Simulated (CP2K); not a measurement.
# MNDOD run of C2H7AlFN (SMILES C[N](C)[AlH][F])

Aim: the energy difference between two shapes of C2H7AlFN at MNDOD, from 2 runs. 

Program for the calculation: CP2K 2026.2.

2 further runs of the same task are left out: 2 that didn't finish.

## (1) The molecule

C2H7AlFN has 12 atoms, charge 0, and is taken as a singlet. As SMILES, `C[N](C)[AlH][F]`. The coordinates come from a PBE0-D4/def2-TZVP relaxation. This is one conformer, not always the lowest.

Bond lengths: C1–N2 1.444 Å, N2–C3 1.443 Å, N2–Al4 1.762 Å, Al4–F5 1.652 Å, C1–H6 1.099 Å, C1–H7 1.099 Å, C1–H8 1.092 Å, C3–H9 1.099 Å, C3–H10 1.094 Å, C3–H11 1.099 Å, Al4–H12 1.571 Å. Some angles: C1–N2–C3 112.9°, C1–N2–Al4 124.3°, C3–N2–Al4 122.8°, N2–Al4–F5 117.5°, N2–C1–H6 111.5°, N2–C1–H7 111.4°, N2–C1–H8 110.7°, N2–C3–H9 111.6°, N2–C3–H10 110.9°, N2–C3–H11 111.6°.

## (2) Energy and forces at MNDOD

Input file gas.inp:

```
&global
 project_name gas
 run_type ENERGY_FORCE
 print_level MEDIUM
&end global

&force_eval
 method QS
 &dft
  &qs
   method MNDOD
   eps_default 1.0E-10
   &se
    &coulomb
     cutoff [angstrom] 50
     rc_range [angstrom] 0
    &end coulomb
    &exchange
     cutoff [angstrom] 50
     rc_range [angstrom] 0
    &end exchange
   &end se
  &end qs
  &poisson
   periodic NONE
   poisson_solver ANALYTIC
  &end poisson
  &scf
   scf_guess ATOMIC
   eps_scf 1.0E-06
   max_scf 150
   &diagonalization
    algorithm STANDARD
   &end diagonalization
   &mixing
    method DIRECT_P_MIXING
    alpha 0.4
   &end mixing
  &end scf
  &print
   &moments
    periodic F
    reference COM
    max_moment 1
   &end moments
   &mo ON
    energies T
    occupation_numbers T
    ndigits 6
    &each
     qs_scf 0
    &end each
    add_last NUMERIC
   &end mo
   &hirshfeld OFF
   &end hirshfeld
  &end print
 &end dft
 &subsys
  &cell
   abc 20.1 20.3 19.1
   periodic NONE
  &end cell
  &coord
   C     -1.073300    -0.857200     0.284100
   N      0.001300     0.053000    -0.034200
   C      1.270200    -0.365500     0.510500
   Al    -0.191600     1.524000    -0.983900
   F     -1.705800     1.880800    -1.540700
   H     -1.210900    -0.952600     1.370400
   H     -0.876100    -1.864500    -0.108900
   H     -2.015000    -0.508000    -0.144300
   H      1.235400    -0.438500     1.606600
   H      2.059500     0.345400     0.250400
   H      1.569500    -1.351000     0.126800
   H      1.013800     2.479100    -1.302700
  &end coord
  &topology
   &center_coordinates
   &end center_coordinates
  &end topology
 &end subsys
 &print
  &forces ON
  &end forces
 &end print
&end force_eval
```

On the command line:

```bash
$ OMP_NUM_THREADS=1 cp2k.psmp gas.inp > gas.out
```

The log of the run:

```text
CP2K| version string:                                       CP2K version 2026.2
[...]
 GLOBAL| Method name                                                        CP2K
[...]
 GLOBAL| Run type                                                   ENERGY_FORCE
[...]
                             - Atoms:                                         12
[...]
                             - Spherical basis functions:                     32
[...]
 Number of electrons:                                                         30
[...]
     1 P_Mix/Diag. 0.40E+00    0.0     0.82675928       -31.9554213019 -3.20E+01
[...]
    15 DIIS/Diag.  0.10E-06    0.0     0.00000011       -40.1933381842 -1.85E-12
  *** SCF run converged in    15 steps ***
  Core-core repulsion energy [eV]:                           2128.64110686551885
  Core Hamiltonian energy [eV]:                             -1766.89125769022030
  Two-electron integral energy [eV]:                        -2910.93240596306077
  Electronic energy [eV]:                                   -3222.35746067175069
  Total energy [eV]:                                        -1093.71635380623206
  Atomic reference energy [eV]:                              1088.85766118106244
  Heat of formation [kcal/mol]:                              -112.04412256045309
[...]
 SE_DIPOLE| Moment [Debye]         -0.51305576       1.58328072      -1.08654728
 SE_DIPOLE| Derivative [a.u.]       0.00000000       0.00000000       0.00000000
 ENERGY| Total FORCE_EVAL ( QS ) energy [hartree]            -40.193338184184782
 FORCES| Atomic forces [hartree/bohr]
 FORCES|   Atom     x               y               z               |f|
 FORCES|      1 -8.34288194E-03 -3.32765381E-03  1.69546930E-04   8.98363541E-03
 FORCES|      2  5.45201585E-03 -7.47041369E-03  5.85284739E-03   1.09447421E-02
 FORCES|      3  1.09082882E-02 -2.51258028E-04  2.57792687E-03   1.12115828E-02
 FORCES|      4  7.48989018E-02  3.41265004E-02 -4.27894769E-03   8.24182802E-02
 FORCES|      5 -5.75494627E-02  1.80667378E-02 -2.39675870E-02   6.49060313E-02
 FORCES|      6 -4.07960914E-03 -2.12628346E-03  1.65713099E-02   1.71980407E-02
 FORCES|      7  1.01517600E-03 -1.61226988E-02 -6.04292762E-03   1.72478686E-02
 FORCES|      8 -2.09891379E-02  3.64704256E-03 -6.99521581E-03   2.24227089E-02
 FORCES|      9  1.32693311E-03 -1.19383683E-03  1.72090100E-02   1.73013301E-02
 FORCES|     10  1.73956603E-02  1.28327134E-02 -3.98844816E-03   2.19817026E-02
 FORCES|     11  6.44618374E-03 -1.51174992E-02 -5.37921936E-03   1.72924281E-02
 FORCES|     12 -2.64820673E-02 -2.30633503E-02  8.27170456E-03   3.60782360E-02
 FORCES| Sum    -1.94289029E-16 -4.99600361E-16 -2.60208521E-16
[...]
```

Wall time 0.91 s (1 thread of Intel Xeon 6975P-C (Granite Rapids), shared host); peak memory 0.19 GiB.

## (3) The distorted shape at the same level

Input file calc.inp:

```
&GLOBAL
  PROJECT calc
  RUN_TYPE ENERGY_FORCE
  PRINT_LEVEL MEDIUM
&END
&FORCE_EVAL
  METHOD QUICKSTEP
  &DFT
    CHARGE 0
    MULTIPLICITY 1
    &QS
      METHOD MNDOD
      EPS_DEFAULT 1.0E-10
      &SE
        &COULOMB
          CUTOFF [angstrom] 50
          RC_RANGE [angstrom] 0
        &END
        &EXCHANGE
          CUTOFF [angstrom] 50
          RC_RANGE [angstrom] 0
        &END
      &END
    &END
    &POISSON
      PERIODIC NONE
      POISSON_SOLVER ANALYTIC
    &END
    &SCF
      SCF_GUESS ATOMIC
      EPS_SCF 1.0E-06
      MAX_SCF 150
      &DIAGONALIZATION
        ALGORITHM STANDARD
      &END
      &MIXING
        METHOD DIRECT_P_MIXING
        ALPHA 0.4
      &END
    &END
    &PRINT
      &MOMENTS
        PERIODIC F
        REFERENCE COM
        MAX_MOMENT 1
      &END
      &MO ON
        ENERGIES T
        OCCUPATION_NUMBERS T
        NDIGITS 6
        &EACH
          QS_SCF 0
        &END
        ADD_LAST NUMERIC
      &END
      &HIRSHFELD OFF
      &END
    &END
  &END
  &SUBSYS
    &CELL
      ABC [angstrom] 20 20.3 19.1
      PERIODIC NONE
    &END
    &COORD
      C     -1.034298    -0.800078     0.278453
      N     -0.045868     0.015022    -0.071529
      C      1.248994    -0.381118     0.558496
      Al    -0.150600     1.516101    -0.920475
      F     -1.802053     1.788580    -1.534330
      H     -1.145628    -0.943482     1.376056
      H     -0.865512    -1.850947    -0.115016
      H     -1.979221    -0.423322    -0.156039
      H      1.214399    -0.380058     1.555272
      H      2.026056     0.359484     0.277505
      H      1.561994    -1.338533     0.091315
      H      0.935211     2.429869    -1.282751
    &END
    &TOPOLOGY
      &CENTER_COORDINATES
      &END
    &END
  &END
  &PRINT
    &FORCES ON
    &END
  &END
&END
```

On the command line:

```bash
$ OMP_NUM_THREADS=1 cp2k.psmp calc.inp > calc.out
```

The log of the run:

```text
CP2K| version string:                                       CP2K version 2026.2
[...]
 GLOBAL| Method name                                                        CP2K
[...]
 GLOBAL| Run type                                                   ENERGY_FORCE
[...]
                             - Atoms:                                         12
[...]
                             - Spherical basis functions:                     32
[...]
 Number of electrons:                                                         30
[...]
     1 P_Mix/Diag. 0.40E+00    0.0     0.81756390       -31.9169948074 -3.19E+01
[...]
    15 DIIS/Diag.  0.68E-07    0.0     0.00000009       -40.1637658809 -2.49E-12
  *** SCF run converged in    15 steps ***
  Core-core repulsion energy [eV]:                           2147.91150010161118
  Core Hamiltonian energy [eV]:                             -1771.48758551160086
  Two-electron integral energy [eV]:                        -2938.67113020262923
  Electronic energy [eV]:                                   -3240.82315061291547
  Total energy [eV]:                                        -1092.91165051130429
  Atomic reference energy [eV]:                              1088.85766118106244
  Heat of formation [kcal/mol]:                               -93.48722226702442
[...]
 SE_DIPOLE| Moment [Debye]         -1.81322083       1.14848941      -1.83042886
 SE_DIPOLE| Derivative [a.u.]       0.00000000       0.00000000       0.00000000
 ENERGY| Total FORCE_EVAL ( QS ) energy [hartree]            -40.163765880946876
 FORCES| Atomic forces [hartree/bohr]
 FORCES|   Atom     x               y               z               |f|
 FORCES|      1 -1.14966240E-01 -1.03726986E-01  2.33193772E-02   1.56589646E-01
 FORCES|      2  1.44422323E-01  5.65843291E-02  3.63498180E-03   1.55154139E-01
 FORCES|      3  7.30950175E-03  1.51506490E-02 -1.12308079E-01   1.13560889E-01
 FORCES|      4 -1.93809707E-02  5.61031086E-02 -4.52922185E-02   7.46630155E-02
 FORCES|      5  1.73281188E-02  6.29298336E-03  2.75246561E-03   1.86397803E-02
 FORCES|      6 -8.37789250E-03 -2.97928526E-04  1.18062696E-02   1.44798427E-02
 FORCES|      7 -7.19471822E-03 -2.12465368E-03  2.29635319E-04   7.50538845E-03
 FORCES|      8 -2.30652515E-02 -6.62171305E-03  1.91872737E-03   2.40735212E-02
 FORCES|      9 -4.60737645E-03 -9.38945674E-03  1.05583343E-01   1.06100105E-01
 FORCES|     10  1.26088269E-02  7.64284129E-03 -3.74292153E-03   1.52120018E-02
 FORCES|     11  5.81689194E-03 -1.02586517E-02  5.92322521E-03   1.31969983E-02
 FORCES|     12 -9.89321297E-03 -9.35452173E-03  6.17519333E-03   1.49504432E-02
 FORCES| Sum     1.24900090E-15 -6.38378239E-16 -4.64905892E-16
[...]
```

Run time: 0.95 s. Hardware: 1 thread of Intel Xeon 6975P-C (Granite Rapids), shared host; peak memory 0.19 GiB.

## (4) What came out

Level: MNDOD.

| quantity | value |
| --- | --- |
| first shape: total energy | -40.19334 Eh |
| first shape: dipole moment | 1.99 D |
| first shape: HOMO energy | -10.36 eV |
| first shape: heat of formation at this unrelaxed shape | -112.0 kcal/mol |
| first shape: largest force on an atom | 4.238 eV/Å |
| distorted shape: total energy | -40.16377 Eh |
| distorted shape: dipole moment | 2.82 D |
| distorted shape: HOMO energy | -10.38 eV |
| distorted shape: heat of formation at this unrelaxed shape | -93.5 kcal/mol |
| distorted shape: largest force on an atom | 8.052 eV/Å |
| energy change with the atoms displaced | 0.805 eV |

**Reading.** With the atoms displaced the energy rises by 0.80 eV (18.6 kcal/mol). The first shape isn't relaxed at this level, so the change isn't measured from a minimum. The largest force (first shape) is 4.24 eV/Å: the shape isn't a stationary point for this species at this level.
